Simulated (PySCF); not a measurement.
# C2H4N2Si2: the cost of one run

Computed with PySCF 2.14.0, with density-fitted response routines of our own, on a single molecule in the gas phase. Atoms are numbered from 0 throughout.

## Step 1: The molecule as given

10 atoms, charge 0, multiplicity 1; geometry from: GFN2-xTB. The atoms were then displaced at random by about 0.01 Å, so the start is not that level's minimum.

Bonds of the start (Å): N0–C1 1.12, C1–Si2 1.86, Si2–Si3 2.37, Si3–C4 1.85, C4–N5 1.14, Si2–H6 1.45, Si2–H7 1.46, Si3–H8 1.46, Si3–H9 1.47.

## Step 2: Optimising the geometry at PBE0-D3(BJ)/def2-SVP

The job: settings as JSON, then the geometry in Å.

```
{"job": {"xc": "PBE0", "basis": "def2-SVP", "d3": "d3bj", "grid": 1, "shake": 0.01, "kind": "geom"}, "charge": 0, "multiplicity": 1}
N     -2.657370     1.937030     0.114380
C     -2.082910     0.998990    -0.071750
Si    -1.085280    -0.547000    -0.335600
Si     1.010430    -0.226590     0.729840
C      2.217980     0.221280    -0.593240
N      2.957060     0.500420    -1.417740
H     -1.873930    -1.607460     0.271940
H     -0.994030    -0.717110    -1.784980
H      1.524160    -1.444920     1.352710
H      1.034320     0.864430     1.713400
```

Launch:

```console
OMP_NUM_THREADS=1 python probes_run.py task.json out
```

The driver reads the jobs from task.json and runs them one after another.

Q: Estimate the wall time and peak memory of this first job on 1 thread of Arm Neoverse V1, shared host.

About 77 s, with a peak of 0.45 GiB.
